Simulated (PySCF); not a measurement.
# ClH₆NSi₂: NMR shifts at several levels of theory

How much do the NMR shifts of ClH₆NSi₂ (`N[SiH2][SiH2]Cl`) depend on the level of theory, and what does each level cost?

The runs use PySCF 2.14.0, with density-fitted response routines of our own; the level of theory stands in each step. All values are computed, except where a source is named. Atoms are numbered from 0 throughout.

### 1 The starting structure

10 atoms, charge 0, multiplicity 1; geometry from: GFN2-xTB. The atoms were then displaced at random by about 0.01 Å, so the start is not that level's minimum.

Bonds of the start (Å): N0–Si1 1.72, Si1–Si2 2.29, Si2–Cl3 2.07, N0–H4 1.03, N0–H5 0.98, Si1–H6 1.46, Si1–H7 1.48, Si2–H8 1.46, Si2–H9 1.46.

### 2 Relaxing the molecule at PBE0-D3(BJ)/def2-SVP

Job settings and geometry (Å):

```
{"job": {"xc": "PBE0", "basis": "def2-SVP", "d3": "d3bj", "grid": 1, "shake": 0.01, "kind": "geom"}, "charge": 0, "multiplicity": 1}
N     -1.655220    -0.518240     0.320640
Si    -0.557430     0.679740    -0.254670
Si     1.497310    -0.338820    -0.235310
Cl     2.674330     0.341370     1.325180
H     -2.664980    -0.312630     0.224580
H     -1.499380    -0.972080     1.178840
H     -1.020920     0.981810    -1.605160
H     -0.559840     1.963640     0.488910
H      1.519770    -1.788910    -0.053560
H      2.316800    -0.056810    -1.410500
```

Launch:

```
OMP_NUM_THREADS=1 python probes_run.py task.json out
```

The driver reads the jobs from task.json and runs them one after another.

What it wrote:

```text
step   0  E = -1096.77437367  max force = 0.028396
step   1  E = -1096.78036867  max force = 0.006808
step   2  E = -1096.78066701  max force = 0.001750
step   3  E = -1096.78077885  max force = 0.001839
step   4  E = -1096.78085972  max force = 0.002851
step   5  E = -1096.78093636  max force = 0.002019
step   6  E = -1096.78103718  max force = 0.000743
step   7  E = -1096.78126826  max force = 0.004031
step   8  E = -1096.78102740  max force = 0.015041
step   9  E = -1096.78171853  max force = 0.009333
step  10  E = -1096.78202315  max force = 0.007717
step  11  E = -1096.78343632  max force = 0.002012
step  12  E = -1096.78349115  max force = 0.002616
step  13  E = -1096.78367045  max force = 0.001063
step  14  E = -1096.78372397  max force = 0.000673
step  15  E = -1096.78381045  max force = 0.001044
step  16  E = -1096.78383464  max force = 0.000701
step  17  E = -1096.78384689  max force = 0.000359
optimisation converged
```

Wall time 92 s (1 thread of Arm Neoverse N1, shared host); peak memory 0.42 GiB.

Relaxation path: (the energy doesn't fall at every step)

```tsv
step	energy from step 0 (eV)	largest force component (eV/Å)
0	0.0000	1.4602
1	-0.1631	0.3501
2	-0.1713	0.0900
3	-0.1743	0.0946
4	-0.1765	0.1466
5	-0.1786	0.1038
6	-0.1813	0.0382
7	-0.1876	0.2073
8	-0.1811	0.7734
9	-0.1999	0.4799
10	-0.2082	0.3968
11	-0.2466	0.1035
12	-0.2481	0.1345
13	-0.2530	0.0547
14	-0.2544	0.0346
15	-0.2568	0.0537
16	-0.2574	0.0360
17	-0.2578	0.0185
```

Distances of close pairs at the start and the end, largest changes first:

```tsv
bond	before (Å)	after (Å)	change (Å)
Si1–Si2	2.293	2.343	+0.049
Si1–H6	1.459	1.496	+0.036
Si2–H9	1.460	1.493	+0.032
N0–H5	0.983	1.015	+0.032
Si2–H8	1.462	1.493	+0.031
Si2–Cl3	2.070	2.095	+0.025
N0–H4	1.035	1.014	-0.021
Si1–H7	1.484	1.504	+0.020
```

The next job starts from the end point, and lists it.

```tsv
at the end point	value
point group (found at 0.08 Å tolerance)	C1
rotational constants (GHz, main isotopes)	5.147, 1.927, 1.517
dipole moment (D)	1.42
```

### 3 NMR shieldings: PBE0/pcSseg-2

Job settings and geometry (Å):

```
{"job": {"kind": "nmr", "xc": "PBE0", "basis": "pcSseg-2", "pop": false}, "charge": 0, "multiplicity": 1}
N     -1.449843    -0.534868     0.729938
Si    -0.725601     0.372552    -0.552237
Si     1.564066    -0.058098    -0.304779
Cl     1.890682     0.071137     1.760080
H     -2.457119    -0.576644     0.837238
H     -0.983454    -0.528467     1.631890
H     -1.237139    -0.113067    -1.871150
H     -0.920035     1.863771    -0.535605
H      1.963508    -1.428797    -0.740016
H      2.455253     0.935655    -0.972876
```

With the program's defaults for keys left out, this is: GIAO PBE0/pcSseg-2 NMR shielding, non-relativistic, gas phase.

What it wrote:

```text
coarse grid: 9656 points
cycle   1  E = -1097.1731653640  dE =  2.614e-02  |g| = 4.573e-01  |ddm| = 2.281e+00
cycle   2  E = -1097.1311831411  dE =  4.198e-02  |g| = 6.261e-01  |ddm| = 7.381e-01
cycle   3  E = -1097.2180182285  dE = -8.684e-02  |g| = 5.524e-02  |ddm| = 4.686e-01
cycle   4  E = -1097.2185913422  dE = -5.731e-04  |g| = 2.378e-02  |ddm| = 5.959e-02
cycle   5  E = -1097.2187052127  dE = -1.139e-04  |g| = 4.402e-03  |ddm| = 2.246e-02
cycle   6  E = -1097.2187094485  dE = -4.236e-06  |g| = 1.150e-03  |ddm| = 5.410e-03
final grid: 78824 points
cycle   7  E = -1097.2311327416  dE = -4.258e-05  |g| = 6.754e-03  |ddm| = 1.913e-02
cycle   8  E = -1097.2311255131  dE =  7.229e-06  |g| = 8.416e-03  |ddm| = 8.541e-03
cycle   9  E = -1097.2311398045  dE = -1.429e-05  |g| = 1.008e-03  |ddm| = 5.443e-03
cycle  10  E = -1097.2311399841  dE = -1.796e-07  |g| = 2.074e-04  |ddm| = 7.323e-04
cycle  11  E = -1097.2311399937  dE = -9.561e-09  |g| = 5.244e-05  |ddm| = 2.333e-04
cycle  12  E = -1097.2311399943  dE = -6.728e-10  |g| = 9.716e-06  |ddm| = 5.468e-05
converged SCF energy = -1097.2311399943

GIAO shielding tensors (ppm)
atom      isotropic    diamagn.    paramagn.     s11        s22        s33       span
  0 N      265.035     317.242     -52.207    244.021    251.947    299.139     55.118
  1 Si     398.381     877.947    -479.566    351.566    377.580    465.998    114.432
  2 Si     365.829     877.632    -511.804    316.661    345.669    435.156    118.495
  3 Cl    1047.269    1148.754    -101.485    999.882   1033.596   1108.330    108.448
  4 H       31.055      30.122       0.933     23.239     26.501     43.423     20.184
  5 H       30.718      32.242      -1.524     21.713     29.056     41.385     19.672
  6 H       26.365      28.644      -2.279     23.555     24.517     31.023      7.468
  7 H       26.173      28.712      -2.540     22.885     23.949     31.684      8.800
  8 H       25.975      28.147      -2.172     22.388     24.131     31.407      9.018
  9 H       26.038      27.876      -1.838     22.473     24.324     31.316      8.843
```

Wall time 38 s (1 thread of Arm Neoverse N1, shared host); peak memory 0.99 GiB.

Shifts follow as δ = σ(reference) − σ, with reference shieldings (ppm) from runs at the same level and on the same kind of geometry: 1H TMS 31.25, 29Si TMS 341.3, 15N NH3 261.7, 35Cl HCl 941. The references are single molecules in the gas phase, so shifts against H2O, NH3, PH3, H3PO4 or CFCl3 are not on the usual liquid scales and can be off by tens of ppm. Atoms listed in one row are averaged.

```tsv
atoms	environment	σ (ppm)	δ (ppm)
H8, H9	hydrogen on a silicon bonded to Cl, Si	26.01	5.24
H6, H7	hydrogen on a silicon bonded to N, Si	26.27	4.98
H4, H5	hydrogen on a nitrogen bonded to Si	30.89	0.36
N0	nitrogen bonded to Si, 2 H	265.0	-3.3
Si2	silicon bonded to Cl, Si, 2 H	365.8	-24.5
Si1	silicon bonded to N, Si, 2 H	398.4	-57.1
Cl3	chlorine bonded to Si	1047	-106
```

### 4 Nuclear shieldings: mPW1PW91/pcSseg-2

The job, as its differences from that of step 3:

```diff
@@ -1,2 +1,2 @@
-{"job": {"kind": "nmr", "xc": "PBE0", "basis": "pcSseg-2", "pop": false}, "charge": 0, "multiplicity": 1}
+{"job": {"kind": "nmr", "xc": "mPW1PW91", "basis": "pcSseg-2", "pop": false}, "charge": 0, "multiplicity": 1}
 N     -1.449843    -0.534868     0.729938
```

Method: GIAO mPW1PW91/pcSseg-2 NMR shielding, non-relativistic, gas phase.

What it wrote:

```text
coarse grid: 9656 points
cycle   1  E = -1097.6676359275  dE =  2.564e-02  |g| = 4.646e-01  |ddm| = 2.278e+00
cycle   2  E = -1097.6242153020  dE =  4.342e-02  |g| = 6.381e-01  |ddm| = 7.508e-01
cycle   3  E = -1097.7143914845  dE = -9.018e-02  |g| = 5.371e-02  |ddm| = 4.766e-01
cycle   4  E = -1097.7149369337  dE = -5.454e-04  |g| = 2.441e-02  |ddm| = 6.011e-02
cycle   5  E = -1097.7150566339  dE = -1.197e-04  |g| = 4.310e-03  |ddm| = 2.274e-02
cycle   6  E = -1097.7150606579  dE = -4.024e-06  |g| = 1.180e-03  |ddm| = 5.359e-03
final grid: 78824 points
cycle   7  E = -1097.7253310032  dE = -3.448e-05  |g| = 5.342e-03  |ddm| = 1.964e-02
cycle   8  E = -1097.7253266179  dE =  4.385e-06  |g| = 6.645e-03  |ddm| = 7.011e-03
cycle   9  E = -1097.7253355907  dE = -8.973e-06  |g| = 7.493e-04  |ddm| = 4.357e-03
cycle  10  E = -1097.7253356897  dE = -9.900e-08  |g| = 2.023e-04  |ddm| = 5.848e-04
cycle  11  E = -1097.7253356990  dE = -9.287e-09  |g| = 4.170e-05  |ddm| = 2.114e-04
cycle  12  E = -1097.7253356994  dE = -4.597e-10  |g| = 7.260e-06  |ddm| = 4.561e-05
converged SCF energy = -1097.7253356994

GIAO shielding tensors (ppm)
atom      isotropic    diamagn.    paramagn.     s11        s22        s33       span
  0 N      264.048     317.312     -53.264    242.930    251.152    298.062     55.132
  1 Si     396.832     878.082    -481.250    350.568    376.054    463.875    113.307
  2 Si     364.050     877.772    -513.722    315.104    344.432    432.615    117.511
  3 Cl    1045.535    1149.007    -103.472    998.451   1032.766   1105.387    106.935
  4 H       31.096      30.149       0.947     23.313     26.566     43.409     20.096
  5 H       30.753      32.269      -1.516     21.775     29.116     41.367     19.592
  6 H       26.454      28.721      -2.267     23.651     24.606     31.103      7.452
  7 H       26.257      28.794      -2.538     22.992     24.042     31.737      8.745
  8 H       26.060      28.222      -2.162     22.491     24.219     31.468      8.977
  9 H       26.124      27.942      -1.818     22.572     24.412     31.389      8.816
```

Run time: 38 s. Hardware: 1 thread of Arm Neoverse N1, shared host; peak memory 1.1 GiB.

In short: δ N0 -3.6, Si2 -24.0, Si1 -56.8, Cl3 -108, H8 5.20, H6 4.94 ppm (means over like atoms).

### 5 Nuclear shieldings: WP04/pcSseg-2

The job, as its differences from that of step 4:

```diff
@@ -1,2 +1,2 @@
-{"job": {"kind": "nmr", "xc": "mPW1PW91", "basis": "pcSseg-2", "pop": false}, "charge": 0, "multiplicity": 1}
+{"job": {"kind": "nmr", "xc": "WP04", "basis": "pcSseg-2", "pop": false}, "charge": 0, "multiplicity": 1}
 N     -1.449843    -0.534868     0.729938
```

Method: GIAO WP04/pcSseg-2 NMR shielding, non-relativistic, gas phase.

What it wrote:

```text
coarse grid: 9656 points
cycle   1  E = -1109.6526932917  dE =  3.370e-02  |g| = 7.767e-01  |ddm| = 2.299e+00
cycle   2  E = -1109.4434717637  dE =  2.092e-01  |g| = 1.192e+00  |ddm| = 1.330e+00
cycle   3  E = -1109.7688271482  dE = -3.254e-01  |g| = 1.367e-01  |ddm| = 9.816e-01
cycle   4  E = -1109.7727622329  dE = -3.935e-03  |g| = 4.103e-02  |ddm| = 1.255e-01
cycle   5  E = -1109.7730640917  dE = -3.019e-04  |g| = 1.222e-02  |ddm| = 4.337e-02
cycle   6  E = -1109.7731004311  dE = -3.634e-05  |g| = 2.858e-03  |ddm| = 1.392e-02
cycle   7  E = -1109.7731024955  dE = -2.064e-06  |g| = 5.985e-04  |ddm| = 2.714e-03
final grid: 78824 points
cycle   8  E = -1109.7862169998  dE = -4.497e-05  |g| = 6.306e-03  |ddm| = 2.370e-02
cycle   9  E = -1109.7862054899  dE =  1.151e-05  |g| = 9.496e-03  |ddm| = 8.626e-03
cycle  10  E = -1109.7862241571  dE = -1.867e-05  |g| = 8.399e-04  |ddm| = 5.491e-03
cycle  11  E = -1109.7862242684  dE = -1.112e-07  |g| = 2.473e-04  |ddm| = 7.052e-04
cycle  12  E = -1109.7862242820  dE = -1.361e-08  |g| = 6.937e-05  |ddm| = 2.665e-04
cycle  13  E = -1109.7862242830  dE = -1.041e-09  |g| = 1.631e-05  |ddm| = 7.142e-05
cycle  14  E = -1109.7862242831  dE = -6.980e-11  |g| = 3.390e-06  |ddm| = 1.821e-05
converged SCF energy = -1109.7862242831

GIAO shielding tensors (ppm)
atom      isotropic    diamagn.    paramagn.     s11        s22        s33       span
  0 N      248.979     318.526     -69.547    226.167    241.239    279.530     53.363
  1 Si     382.431     880.260    -497.829    343.844    363.113    440.335     96.491
  2 Si     346.223     880.048    -533.825    299.351    333.039    406.280    106.929
  3 Cl    1016.131    1153.366    -137.235    962.200   1028.079   1058.114     95.914
  4 H       31.297      30.414       0.884     23.971     27.116     42.805     18.835
  5 H       30.916      32.722      -1.806     22.374     29.567     40.807     18.434
  6 H       27.460      29.613      -2.153     24.753     25.622     32.007      7.254
  7 H       27.194      29.717      -2.523     24.175     25.065     32.342      8.166
  8 H       27.032      29.151      -2.118     23.677     25.235     32.185      8.508
  9 H       27.092      28.704      -1.612     23.683     25.407     32.186      8.503
```

It took 40 s on 1 thread of Arm Neoverse N1, shared host; peak memory 1.1 GiB.

This run: δ N0 -4.3, Si2 -18.2, Si1 -54.4, Cl3 -116, H8 4.55, H6 4.28 ppm (means over like atoms).

### 6 NMR shieldings: B97-2/pcSseg-2

The job, as its differences from that of step 5:

```diff
@@ -1,2 +1,2 @@
-{"job": {"kind": "nmr", "xc": "WP04", "basis": "pcSseg-2", "pop": false}, "charge": 0, "multiplicity": 1}
+{"job": {"kind": "nmr", "xc": "B97-2", "basis": "pcSseg-2", "pop": false}, "charge": 0, "multiplicity": 1}
 N     -1.449843    -0.534868     0.729938
```

With the program's defaults for keys left out, this is: GIAO B97-2/pcSseg-2 NMR shielding, non-relativistic, gas phase.

What it wrote:

```text
coarse grid: 9656 points
cycle   1  E = -1097.6816797747  dE =  2.397e-02  |g| = 4.715e-01  |ddm| = 2.288e+00
cycle   2  E = -1097.6288503263  dE =  5.283e-02  |g| = 6.740e-01  |ddm| = 8.037e-01
cycle   3  E = -1097.7311655287  dE = -1.023e-01  |g| = 5.376e-02  |ddm| = 5.188e-01
cycle   4  E = -1097.7317458786  dE = -5.803e-04  |g| = 2.661e-02  |ddm| = 6.659e-02
cycle   5  E = -1097.7318892417  dE = -1.434e-04  |g| = 4.352e-03  |ddm| = 2.448e-02
cycle   6  E = -1097.7318936781  dE = -4.436e-06  |g| = 1.377e-03  |ddm| = 5.814e-03
final grid: 78824 points
cycle   7  E = -1097.7349649029  dE = -5.218e-05  |g| = 8.171e-03  |ddm| = 2.525e-02
cycle   8  E = -1097.7349635834  dE =  1.319e-06  |g| = 6.371e-03  |ddm| = 9.622e-03
cycle   9  E = -1097.7349710187  dE = -7.435e-06  |g| = 1.473e-03  |ddm| = 6.662e-03
cycle  10  E = -1097.7349715385  dE = -5.198e-07  |g| = 2.073e-04  |ddm| = 1.345e-03
cycle  11  E = -1097.7349715464  dE = -7.919e-09  |g| = 7.469e-05  |ddm| = 1.792e-04
cycle  12  E = -1097.7349715476  dE = -1.109e-09  |g| = 1.742e-05  |ddm| = 5.645e-05
cycle  13  E = -1097.7349715476  dE = -7.049e-11  |g| = 3.642e-06  |ddm| = 1.724e-05
converged SCF energy = -1097.7349715476

GIAO shielding tensors (ppm)
atom      isotropic    diamagn.    paramagn.     s11        s22        s33       span
  0 N      263.291     317.393     -54.102    241.829    251.324    296.720     54.890
  1 Si     404.015     878.218    -474.203    359.203    383.527    469.315    110.113
  2 Si     371.576     877.872    -506.296    323.807    352.872    438.049    114.243
  3 Cl    1044.214    1149.432    -105.218    998.035   1033.376   1101.230    103.196
  4 H       31.170      30.205       0.965     23.444     26.681     43.384     19.941
  5 H       30.819      32.357      -1.538     21.894     29.208     41.354     19.460
  6 H       26.584      28.863      -2.279     23.793     24.750     31.210      7.417
  7 H       26.366      28.937      -2.570     23.120     24.162     31.817      8.697
  8 H       26.188      28.371      -2.184     22.639     24.360     31.565      8.926
  9 H       26.250      28.072      -1.823     22.713     24.548     31.489      8.776
```

Run time: 39 s. Hardware: 1 thread of Arm Neoverse N1, shared host; peak memory 1.1 GiB.

Key values: δ N0 -3.7, Si2 -24.0, Si1 -56.4, Cl3 -108, H8 5.14, H6 4.88 ppm (means over like atoms).

### 7 NMR shieldings: BHandHLYP/pcSseg-2

The job, as its differences from that of step 6:

```diff
@@ -1,2 +1,2 @@
-{"job": {"kind": "nmr", "xc": "B97-2", "basis": "pcSseg-2", "pop": false}, "charge": 0, "multiplicity": 1}
+{"job": {"kind": "nmr", "xc": "BHandHLYP", "basis": "pcSseg-2", "pop": false}, "charge": 0, "multiplicity": 1}
 N     -1.449843    -0.534868     0.729938
```

With the program's defaults for keys left out, this is: GIAO BHandHLYP/pcSseg-2 NMR shielding, non-relativistic, gas phase.

What it wrote:

```text
coarse grid: 9656 points
cycle   1  E = -1097.6078778220  dE =  1.042e-02  |g| = 4.224e-01  |ddm| = 2.243e+00
cycle   2  E = -1097.6163527900  dE = -8.475e-03  |g| = 4.083e-01  |ddm| = 5.701e-01
cycle   3  E = -1097.6523230479  dE = -3.597e-02  |g| = 4.349e-02  |ddm| = 2.859e-01
cycle   4  E = -1097.6526995208  dE = -3.765e-04  |g| = 2.044e-02  |ddm| = 4.730e-02
cycle   5  E = -1097.6527907368  dE = -9.122e-05  |g| = 3.735e-03  |ddm| = 1.741e-02
cycle   6  E = -1097.6527936782  dE = -2.941e-06  |g| = 5.199e-04  |ddm| = 3.958e-03
final grid: 78824 points
cycle   7  E = -1097.6596164466  dE = -1.060e-05  |g| = 2.204e-03  |ddm| = 9.781e-03
cycle   8  E = -1097.6596164196  dE =  2.705e-08  |g| = 2.230e-03  |ddm| = 2.660e-03
cycle   9  E = -1097.6596174099  dE = -9.903e-07  |g| = 1.934e-04  |ddm| = 1.248e-03
cycle  10  E = -1097.6596174168  dE = -6.901e-09  |g| = 7.134e-05  |ddm| = 1.896e-04
cycle  11  E = -1097.6596174178  dE = -1.053e-09  |g| = 1.648e-05  |ddm| = 6.586e-05
cycle  12  E = -1097.6596174179  dE = -6.958e-11  |g| = 3.824e-06  |ddm| = 1.979e-05
converged SCF energy = -1097.6596174179

GIAO shielding tensors (ppm)
atom      isotropic    diamagn.    paramagn.     s11        s22        s33       span
  0 N      264.283     317.136     -52.853    244.064    253.041    295.743     51.679
  1 Si     402.331     876.452    -474.121    359.102    383.105    464.786    105.684
  2 Si     370.332     876.333    -506.001    324.345    355.644    431.007    106.662
  3 Cl    1051.503    1149.108     -97.605   1007.987   1040.227   1106.295     98.308
  4 H       31.111      30.454       0.656     23.346     26.510     43.477     20.131
  5 H       30.766      32.470      -1.705     21.799     29.037     41.461     19.661
  6 H       26.848      28.803      -1.954     24.037     24.932     31.577      7.540
  7 H       26.700      28.873      -2.174     23.535     24.504     32.060      8.525
  8 H       26.452      28.343      -1.890     22.932     24.579     31.846      8.914
  9 H       26.519      28.058      -1.539     22.962     24.778     31.816      8.854
```

Wall time 38 s (1 thread of Arm Neoverse N1, shared host); peak memory 1.1 GiB.

This run: δ N0 -4.5, Si2 -24.6, Si1 -56.6, Cl3 -116, H8 4.96, H6 4.67 ppm (means over like atoms).

### 8 Nuclear shieldings: CAM-B3LYP/pcSseg-2

The job, as its differences from that of step 7:

```diff
@@ -1,2 +1,2 @@
-{"job": {"kind": "nmr", "xc": "BHandHLYP", "basis": "pcSseg-2", "pop": false}, "charge": 0, "multiplicity": 1}
+{"job": {"kind": "nmr", "xc": "CAM-B3LYP", "basis": "pcSseg-2", "pop": false}, "charge": 0, "multiplicity": 1}
 N     -1.449843    -0.534868     0.729938
```

Level: GIAO CAM-B3LYP/pcSseg-2 NMR shielding, non-relativistic, gas phase.

What it wrote:

```text
coarse grid: 9656 points
cycle   1  E = -1097.6362779960  dE =  5.900e-03  |g| = 4.682e-01  |ddm| = 2.248e+00
cycle   2  E = -1097.6346584494  dE =  1.620e-03  |g| = 5.094e-01  |ddm| = 6.336e-01
cycle   3  E = -1097.6881408909  dE = -5.348e-02  |g| = 4.669e-02  |ddm| = 3.233e-01
cycle   4  E = -1097.6885530943  dE = -4.122e-04  |g| = 2.468e-02  |ddm| = 5.445e-02
cycle   5  E = -1097.6886777592  dE = -1.247e-04  |g| = 3.853e-03  |ddm| = 1.911e-02
cycle   6  E = -1097.6886812793  dE = -3.520e-06  |g| = 6.012e-04  |ddm| = 5.322e-03
final grid: 78824 points
cycle   7  E = -1097.6985646645  dE = -1.792e-05  |g| = 3.065e-03  |ddm| = 1.079e-02
cycle   8  E = -1097.6985641812  dE =  4.833e-07  |g| = 3.334e-03  |ddm| = 3.364e-03
cycle   9  E = -1097.6985663223  dE = -2.141e-06  |g| = 3.037e-04  |ddm| = 1.729e-03
cycle  10  E = -1097.6985663374  dE = -1.508e-08  |g| = 8.292e-05  |ddm| = 2.358e-04
cycle  11  E = -1097.6985663386  dE = -1.219e-09  |g| = 2.318e-05  |ddm| = 7.518e-05
cycle  12  E = -1097.6985663387  dE = -1.178e-10  |g| = 5.215e-06  |ddm| = 2.776e-05
converged SCF energy = -1097.6985663387

GIAO shielding tensors (ppm)
atom      isotropic    diamagn.    paramagn.     s11        s22        s33       span
  0 N      263.998     316.305     -52.306    243.382    252.204    296.410     53.028
  1 Si     387.750     877.172    -489.422    341.367    367.072    454.812    113.445
  2 Si     353.356     877.067    -523.711    303.439    335.349    421.281    117.842
  3 Cl    1044.902    1149.100    -104.198   1000.388   1032.668   1101.650    101.263
  4 H       31.104      30.448       0.656     23.419     26.603     43.290     19.871
  5 H       30.755      32.440      -1.684     21.860     29.116     41.290     19.430
  6 H       26.581      28.645      -2.064     23.791     24.731     31.221      7.430
  7 H       26.433      28.713      -2.280     23.241     24.244     31.813      8.572
  8 H       26.195      28.168      -1.972     22.673     24.358     31.555      8.883
  9 H       26.254      27.895      -1.640     22.724     24.557     31.482      8.758
```

It took 53 s on 1 thread of Arm Neoverse N1, shared host; peak memory 1.1 GiB.

This run: δ N0 -2.2, Si2 -24.4, Si1 -58.8, Cl3 -110, H8 5.11, H6 4.83 ppm (means over like atoms).

[end of part 1 of 2]
